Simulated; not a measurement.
# Te2Pd3: further runs on a relaxed guess

The task, for Te2Pd3: see whether it has a gap, which orbitals make up the states near it and how charge is shared, tighten the relaxation, test it by its phonons and see how the gap depends on the level of theory.

Program: an electronic-structure code. Level of theory: DFT PBE, scalar-relativistic, plane waves, PAW, unless a step names another level. These are calculated values, not measurements.

### 1 The system as given

The structure is tetragonal, space group P4mm (No. 99). Conventional cell: a = 4.103 Å, b = 4.103 Å, c = 6.412 Å, α = 90.00°, β = 90.00°, γ = 90.00°. Te (site symmetry 4mm) has 5 Pd at 2.64 to 2.66 Å in its first shell of neighbours. Te (site symmetry 4mm) has 8 Pd at 2.84 to 2.90 Å in its first shell of neighbours. Around Pd (site symmetry 2mm) lie 4 Te at 2.66 to 2.84 Å and 6 Pd at 2.90 to 2.91 Å. Pd (site symmetry 4mm) has 5 Te at 2.64 to 2.90 Å and 4 Pd at 2.91 Å in its first shell of neighbours.

As a file:

```
Te Pd
1.0
     4.10340    0.00000    0.00000
     0.00000    4.10340    0.00000
     0.00000    0.00000    6.41241
Te Pd
2 3
Direct
  0.00000 0.00000 0.71590
  0.50000 0.50000 0.28831
  0.50000 0.00000 0.98108
  0.00000 0.50000 0.98108
  0.00000 0.00000 0.30363
```

It is the end of an earlier relaxation with the same method, from a generated guess; it is a trial structure. At a tolerance of 0.05 Å it has space group P4mm (No. 99); it has 21.59 Å³/atom, an uncorrected energy of -0.29 eV/atom over the elements.

### 2 Electronic structure at the relaxed geometry

input.yaml

```yaml
crystal:
  lattice:
    - [4.1033958, 0.0, 0.0]
    - [0.0, 4.1033958, 0.0]
    - [0.0, 0.0, 6.4124078]
  atoms:
    - { symbol: Te, position: [0.0, 0.0, 0.715903] }
    - { symbol: Te, position: [0.5, 0.5, 0.288314] }
    - { symbol: Pd, position: [0.5, 0.0, 0.981075] }
    - { symbol: Pd, position: [0.0, 0.5, 0.981075] }
    - { symbol: Pd, position: [0.0, 0.0, 0.303633] }
basis:
  ecutwfc: 420
kpoints:
  mp_grid: { grid: [10, 10, 6] }
  band_path:
    path:
      - [[0.0, 0.0, 0.0], [0.0, 0.5, 0.0], [0.5, 0.5, 0.0], [0.0, 0.0, 0.0], [0.0, 0.0, 0.5], [0.0, 0.5, 0.5], [0.5, 0.5, 0.5], [0.0, 0.0, 0.5]]
      - [[0.0, 0.5, 0.0], [0.0, 0.5, 0.5]]
      - [[0.5, 0.5, 0.0], [0.5, 0.5, 0.5]]
    npoints: 14
hamiltonian:
  xc: pbe
scf:
  occupations: { method: gaussian, width: 0.1 }
  n_extra_bands: 12
output:
  forces: true
  stress: true
  eigenvalues: true
  populations: true
  dos: { projected: true, de: 0.02, nscf_kmesh: { grid: [12, 12, 8] } }
  bader: true
  write_density: true
  write_potential: true
  elf: true
  volumetric_format: npy
```

The run is started by

```bash
$ dft run input.yaml --threads 1 --pin off --max-ram 3072MiB --backend cpu --events-out ev --progress --plain --runs-dir out
```

Output:

```text
Warning: RAYON_NUM_THREADS=1 ignored (pool sized by the plan → 1); use --threads N
scf.n_extra_bands = 12 over 43 filled bands (N_el = 86.0): the run solves 55 bands
Engine: dft, x86_64-unknown-linux-gnu
Pseudopotentials: kind: paw
Pseudopotential: Te, paw, valence charge 16, recommended cutoff 420 eV (normal), Te.paw
Pseudopotential: Pd, paw, valence charge 18, recommended cutoff 420 eV (normal), Pd.paw
Functional definition: PBE
  parameter kappa = 0.804
  parameter beta = 0.06672455060314922
  exchange = pbe_x(kappa = kappa, mu = beta*pi^2/3)
  correlation = pbe_c(beta = beta)
Crystal: 5 atoms, lattice volume = 107.971 Å³
Basis set: ecut = 420 eV, 2133 PW (Γ), exchange–correlation on 60×60×90 points (8 copies of the dense FFT grid, shifted against one another)
Bands: 55, of which v1, the nominal top of the filled ones, is band 43 counted from 1 (42 counted from 0)
Symmetry: 8 space group operations
Space group: P4mm (ITA 99), of the structure as read, at distance tolerance 4.8e-5 Å
k-points: 84 of 600 (time reversal used)
Non-local potential: Te, projectors of the file, l = 0: 2, l = 1: 2, l = 2: 2, l = 3: 2
Non-local potential: Pd, projectors of the file, l = 0: 2, l = 1: 2, l = 2: 2, l = 3: 1
PAW form: soft (Blöchl's): semilocal exchange-correlation on the pseudo side does not see the compensation charge
PAW one-centre angular grid: Te, 590 points (default); XC on 64 Gauss nodes
PAW one-centre angular grid: Pd, 590 points (default); XC on 64 Gauss nodes
Initial density: superposition of atomic densities (neutral atoms: chi_scale 0, normalization atom), corrected by the library's trained network
Initial wavefunctions: pseudopotential atomic-orbital guess
Functional: x = pbe(κ = 0.804, μ = 0.2195149727645171), c = pbe(β = 0.06672455060314922)
SCF iter   1: F=—  HF=-34879.926697 eV  |F-HF|=—  |Δ(HF+E_count)|=         —  Δρ=2.90e-3  dr2=9.59e-3  ethr=1.77e-3  ⟨swp⟩=6.0  Hψ=18278  notcnv=0  defer=211
preconditioner: auto → LDOS  [metal: Δε(μ)=0.018 eV  Ē_g=9.553 eV  σ=0.100 eV  W_gap=0.10  n_scr=36 (ndim 8)  ℏωp=23.2 eV  f_vac=0.059  D(μ)=4.20/eV (n_scr^D=36)  β→1.0]
SCF iter   2: F=—  HF=-34879.928560 eV  |F-HF|=—  |Δ(HF+E_count)|=   1.86e-3  Δρ=8.93e-4  dr2=5.67e-4  ethr=1.11e-5  ⟨swp⟩=2.0  Hψ=7139  notcnv=0  defer=227
SCF iter   3: F=—  HF=-34879.928512 eV  |F-HF|=—  |Δ(HF+E_count)|=   4.78e-5  Δρ=4.82e-4  dr2=2.21e-4  ethr=6.60e-7  ⟨swp⟩=2.1  Hψ=7627  notcnv=0  defer=227
SCF iter   4: F=—  HF=-34879.928444 eV  |F-HF|=—  |Δ(HF+E_count)|=   6.82e-5  Δρ=8.96e-5  dr2=1.27e-5  ethr=2.57e-7  ⟨swp⟩=2.0  Hψ=7119  notcnv=0  defer=227
SCF iter   5: F=—  HF=-34879.928434 eV  |F-HF|=—  |Δ(HF+E_count)|=   9.82e-6  Δρ=2.62e-5  dr2=6.26e-7  ethr=1.48e-8  ⟨swp⟩=2.0  Hψ=6431  notcnv=0  defer=227
SCF iter   6: F=-34879.928434 eV  HF=-34879.928434 eV  |F-HF|=1.07e-8  |Δ(HF+E_count)|=   1.56e-7  Δρ=8.11e-6  dr2=6.56e-8  ethr=1.16e-10  ⟨swp⟩=15.9  Hψ=36599  notcnv=0
SCF 1 converged in 6 iterations: F = -34879.928434 eV  dr2 = 6.56e-8
NSCF: frozen V_eff on 129 k-points
NSCF: frozen V_eff on 140 k-points
SCF converged after 6 iterations
Free energy (F): -34879.928434 eV
Harris-Foulkes:  -34879.928434 eV  (|F-HF|=1.07e-8)
Internal energy: -34879.907809 eV  (E = F + TS)
E sigma→0 (E₀):  -34879.918122 eV
Entropy (-TS):   -0.020625 eV (-4.125 meV/atom)
Fermi energy:    13.933254 eV
--- Per-component energies (eV) ---
  E_band       = -1118.979936
  E_kinetic    = 1905.127876
  E_local      = -10215.377089  (includes V_loc(G=0)·N_el)
  E_nonlocal   = 33.841983
  E_hartree    = 4876.956385
  E_xc         = -754.358362
  E_vxc        = -842.969085  (∫ρ·V_xc dr)
  E_paw        = -20579.088050  (= ΣΔE_a)
  E_vpaw       = -1753.521695  (= ΣTr[D̂ρ^β])
  E_aug_tail   = 0.000238  (compensation charges beyond the density's cutoff)
  E_ewald      = -10147.010790
  E_smearing   = -0.020625  (= −TS)
  E_closure    = -0.000000  (closes the sum)
  Σ components = -34879.928434   (vs F -34879.928434, Δ=0.00e0)
--- Forces (eV/Å), atoms counted from 1 ---
  atom   1  Te     0.00000000     0.00000000     0.00135182
  atom   2  Te    -0.00000000     0.00000000    -0.00341956
  atom   3  Pd    -0.00000000     0.00000000     0.00254868
  atom   4  Pd     0.00000000     0.00000000     0.00254868
  atom   5  Pd     0.00000000     0.00000000    -0.00321336
  max |Σ_I F_I| component: 1.84e-4 eV/Å
--- Stress (GPa, compression-positive) ---
       -0.035294       0.000000       0.000000
        0.000000      -0.035294       0.000000
       -0.000000       0.000000      -0.040887
  P = ⅓ Tr σ = -0.0372 GPa (-0.372 kbar)
--- Band table (eV; the first three rows and the last of 84) ---
  k-point 0: bands = ["-70.4375", "-70.4196", "-70.2464", "-36.2598", "-36.2515", "-36.2515", "-36.2292", "-36.0621", "-36.0621", "-36.0390", "-35.9830", "-35.9830", "-23.5839", "-23.5806", "-23.5506", "-23.5506", "-23.5407", "-23.5048", "-23.5048", "-23.5046", "-23.5034", "-23.4957", "1.1821", "2.2520", "7.9063", "9.1822", "9.1822", "9.2656", "9.6904", "10.3168", "10.5276", "10.8180", "10.8180", "11.3883", "11.4094", "11.7047", "11.7047", "12.2205", "12.5239", "12.5301", "12.5301", "13.3494", "13.8369", "15.0590", "15.0590", "15.2403", "18.4090", "18.9663", "19.9935", "19.9935", "20.4330", "22.6007", "22.6843", "23.8684", "24.0362"]
  k-point 1: bands = ["-70.4375", "-70.4196", "-70.2464", "-36.2598", "-36.2515", "-36.2515", "-36.2292", "-36.0621", "-36.0621", "-36.0390", "-35.9830", "-35.9830", "-23.5839", "-23.5806", "-23.5506", "-23.5506", "-23.5407", "-23.5047", "-23.5047", "-23.5045", "-23.5034", "-23.4957", "1.2434", "2.1751", "7.8626", "9.1603", "9.1912", "9.1912", "9.6909", "10.3315", "10.7859", "10.8342", "10.8342", "11.3873", "11.4147", "11.5663", "11.5663", "12.1991", "12.5213", "12.6840", "12.6840", "13.3494", "13.6323", "15.0064", "15.0064", "15.6382", "18.3415", "18.9420", "20.0811", "20.0811", "20.3164", "21.4413", "22.9923", "23.9055", "23.9055"]
  k-point 2: bands = ["-70.4375", "-70.4196", "-70.2464", "-36.2597", "-36.2515", "-36.2515", "-36.2292", "-36.0621", "-36.0621", "-36.0391", "-35.9830", "-35.9830", "-23.5839", "-23.5806", "-23.5506", "-23.5506", "-23.5407", "-23.5047", "-23.5047", "-23.5044", "-23.5034", "-23.4957", "1.4119", "1.9752", "7.7915", "9.0007", "9.2095", "9.2095", "9.6920", "10.3621", "10.8907", "10.8907", "11.0810", "11.3272", "11.3272", "11.3852", "11.6766", "12.1545", "12.5169", "12.9452", "12.9452", "13.2513", "13.3494", "14.8830", "14.8830", "16.4211", "18.2667", "18.8921", "19.9470", "20.1523", "20.3135", "20.3135", "23.3011", "23.3011", "23.5888"]
  k-point 83: bands = ["-70.4284", "-70.4284", "-70.2465", "-36.3077", "-36.2450", "-36.2450", "-36.1622", "-36.1494", "-36.0379", "-36.0150", "-35.9831", "-35.9831", "-23.5815", "-23.5796", "-23.5512", "-23.5512", "-23.5391", "-23.5057", "-23.5057", "-23.5025", "-23.4999", "-23.4966", "2.3901", "2.4214", "8.5234", "8.5234", "9.2714", "9.5138", "9.5138", "10.0418", "10.3251", "10.4409", "10.4409", "11.2717", "11.5751", "11.5751", "11.7416", "11.7416", "11.8093", "12.0662", "12.2313", "12.2701", "12.3422", "13.8093", "13.8093", "18.4289", "18.9509", "19.0399", "19.6621", "19.6621", "20.1657", "20.6405", "20.6405", "25.7601", "25.7601"]
--- Löwdin populations: 5 sites ---
  site symbol       q [e]
     0     Te     16.4805
     1     Te     16.5430
     2     Pd     17.3756
     3     Pd     17.3756
     4     Pd     17.3900
  spilling = 0.009714 (of n_electrons = 86.000000)
--- Bader charges: 5 sites ---
  site symbol  charge [e]  shift [e]
     0     Te      0.2345     0.0023
     1     Te      0.1972     0.0000
     2     Pd     -0.1300     0.0008
     3     Pd     -0.1300     0.0008
     4     Pd     -0.1717     0.0007
  estimated error of the sums over rays = 5.0e-4 e
```

Wall time 3 min (1 thread of Intel Xeon Platinum 8259CL at 2.50GHz (Skylake/Cascade Lake), shared host); peak memory 0.82 GiB.

Per atom:

```csv
atom,Löwdin electrons,Bader charge (e),Bader volume (Å³)
Te1,16.48,+0.23,27.8
Te2,16.54,+0.20,25.8
Pd3,17.38,-0.13,17.9
Pd4,17.38,-0.13,17.9
Pd5,17.39,-0.17,18.6
```

The Löwdin counts miss 0.84 of the 86 electrons, which the atomic orbitals do not span, so they are no charges.

From bands.tsv, the levels nearest the Fermi level at the path's corners, in eV from the Fermi level:

```
point  band 40  band 41  band 42  band 43  band 44  band 45  band 46  band 47
    Γ    -1.40    -1.40    -0.58    -0.10     1.13     1.13     1.31     4.48
    X    -1.72    -1.35    -0.78    -0.07     0.54     1.73     3.85     5.00
    M    -1.79    -1.79    -1.60    -1.31    -0.28    -0.28     1.72     3.05
    Γ    -1.40    -1.40    -0.58    -0.10     1.13     1.13     1.31     4.48
    Z    -0.96    -0.86    -0.86    -0.58     0.88     0.88     2.92     4.62
    R    -1.89    -1.73     0.37     1.25     1.41     1.80     2.39     2.48
    A    -1.87    -1.70    -1.66    -1.59    -0.12    -0.12     4.50     5.02
    Z    -0.96    -0.86    -0.86    -0.58     0.88     0.88     2.92     4.62
    X    -1.72    -1.35    -0.78    -0.07     0.54     1.73     3.85     5.00
    R    -1.89    -1.73     0.37     1.25     1.41     1.80     2.39     2.48
    M    -1.79    -1.79    -1.60    -1.31    -0.28    -0.28     1.72     3.05
    A    -1.87    -1.70    -1.66    -1.59    -0.12    -0.12     4.50     5.02
```

Counts of states by energy window (eV from the Fermi level), total and by projection:

| from | to | total | Te 5p | Pd 4d |
| --- | --- | --- | --- | --- |
| -6 | -5 | 3.68 | 2.09 | 1.43 |
| -5 | -4 | 6.61 | 2.43 | 4.03 |
| -4 | -3 | 7.20 | 1.12 | 5.86 |
| -3 | -2 | 9.19 | 0.75 | 8.24 |
| -2 | -1 | 7.16 | 0.78 | 6.08 |
| -1 | 0 | 3.66 | 1.39 | 2.05 |
| 0 | 1 | 2.86 | 1.53 | 1.14 |
| 1 | 2 | 1.14 | 0.70 | 0.36 |
| 2 | 3 | 0.66 | 0.05 | 0.03 |
| 3 | 4 | 1.98 | 0.15 | 0.07 |
| 4 | 5 | 1.92 | 0.10 | 0.05 |
| 5 | 6 | 3.34 | 0.14 | 0.05 |

A further 48 or so states lie below the table's range.

Density in a lattice plane of the grid's cell (edges 4.10 and 6.41 Å, at 0.000 of the third edge), which holds Te and Pd.

Ten even steps from ' ' (0.03 e/Å³) to '@' (16.67 e/Å³):
```
          ..==**##**==..        
            ..--==--..          
                                
--::..                      ..::
%%**::                      ::**
@@##--                      --##
++--..                      ..--
..                              
                                
                                
                                
--::..                      ..::
##**--..                  ..--**
%%##==..                  ..==##
**++--                      --++
::::..                      ..::
                                
              ......            
            ::==++==::          
          ..==##%%##==..        
```
Columns run along the first of these edges and rows up along the second, over one cell in 16 and 20 even steps from the bottom left corner. Atoms in the plane (fractional): Te at (0.00, 0.72), Pd at (0.50, 0.98), Pd at (0.00, 0.30).

ELF in the same plane.

Values, 12 rows by 8 columns:
```
0.36 0.34 0.24 0.50 0.49 0.50 0.24 0.34
0.33 0.43 0.44 0.26 0.35 0.26 0.44 0.43
0.03 0.19 0.52 0.37 0.21 0.37 0.52 0.19
0.00 0.24 0.53 0.39 0.13 0.39 0.53 0.24
0.48 0.53 0.55 0.19 0.04 0.19 0.55 0.53
0.34 0.34 0.26 0.09 0.03 0.09 0.26 0.34
0.46 0.38 0.21 0.11 0.06 0.11 0.21 0.38
0.31 0.54 0.29 0.14 0.09 0.14 0.29 0.54
0.42 0.54 0.25 0.15 0.13 0.15 0.25 0.54
0.37 0.28 0.18 0.17 0.20 0.17 0.18 0.28
0.16 0.17 0.19 0.40 0.53 0.40 0.19 0.17
0.14 0.17 0.28 0.54 0.27 0.54 0.28 0.17
```
Columns run along the first of these edges and rows up along the second, over one cell in 8 and 12 even steps from the bottom left corner. Atoms in the plane (fractional): Te at (0.00, 0.72), Pd at (0.50, 0.98), Pd at (0.00, 0.30).

Both are smooth fields of the valence electrons: close to the nuclei they are not physical.

The highest ELF values outside the cores: 0.74 beside Te, off the lines to its neighbours, 1.3 Å from Te.

### 3 The same system, input altered

input.yaml

```yaml
crystal:
  lattice:
    - [4.1033958, 0.0, 0.0]
    - [0.0, 4.1033958, 0.0]
    - [0.0, 0.0, 6.4124078]
  atoms:
    - { symbol: Te, position: [0.0, 0.0, 0.715903] }
    - { symbol: Te, position: [0.5, 0.5, 0.288314] }
    - { symbol: Pd, position: [0.5, 0.0, 0.981075] }
    - { symbol: Pd, position: [0.0, 0.5, 0.981075] }
    - { symbol: Pd, position: [0.0, 0.0, 0.303633] }
basis:
  ecutwfc: 420
kpoints:
  mp_grid: { grid: [10, 10, 6] }
hamiltonian:
  xc: pbe
  hubbard: { sites: [{ species: Te, l: f, u_eff: 4.0 }] }
scf:
  occupations: { method: gaussian, width: 0.1 }
  max_iter: 60
output:
  forces: true
  eigenvalues: true
  stress: true
```

The run is started by

```bash
$ dft run input.yaml --threads 1 --pin off --max-ram 3072MiB --backend cpu --events-out ev --progress --plain --runs-dir out
```

Output:

```text
Error: inconsistent input (hamiltonian.hubbard.sites[].l, hamiltonian.hubbard.sites[].shell): the file of Te doesn't list 4f, and it can't be added: PBE doesn't bind the shell 4f of the free atom, whose level lies at +1.11 eV. Type an atom or ion with it (hamiltonian.pseudopotentials.projection_atoms), take another file or name another shell
```

Wall time 0.25 s (1 thread of Intel Xeon Platinum 8259CL at 2.50GHz (Skylake/Cascade Lake), shared host); peak memory 0.1 GiB.

### 4 Why it ended so

The program refused the input before any cycle. The line that matters: «inconsistent input (hamiltonian.hubbard.sites[].l, hamiltonian.hubbard.sites[].shell): the file of Te doesn't list 4f, and it can't be added: PBE doesn't bind the shell 4f of the free atom, whose level lies at +1.11 eV ...»

In the input, hamiltonian.hubbard.sites is [{species: Te, l: f, u_eff: 4.0}]. 

The cure: delete hamiltonian.hubbard.sites.

(Continued in part 2 of 3.)
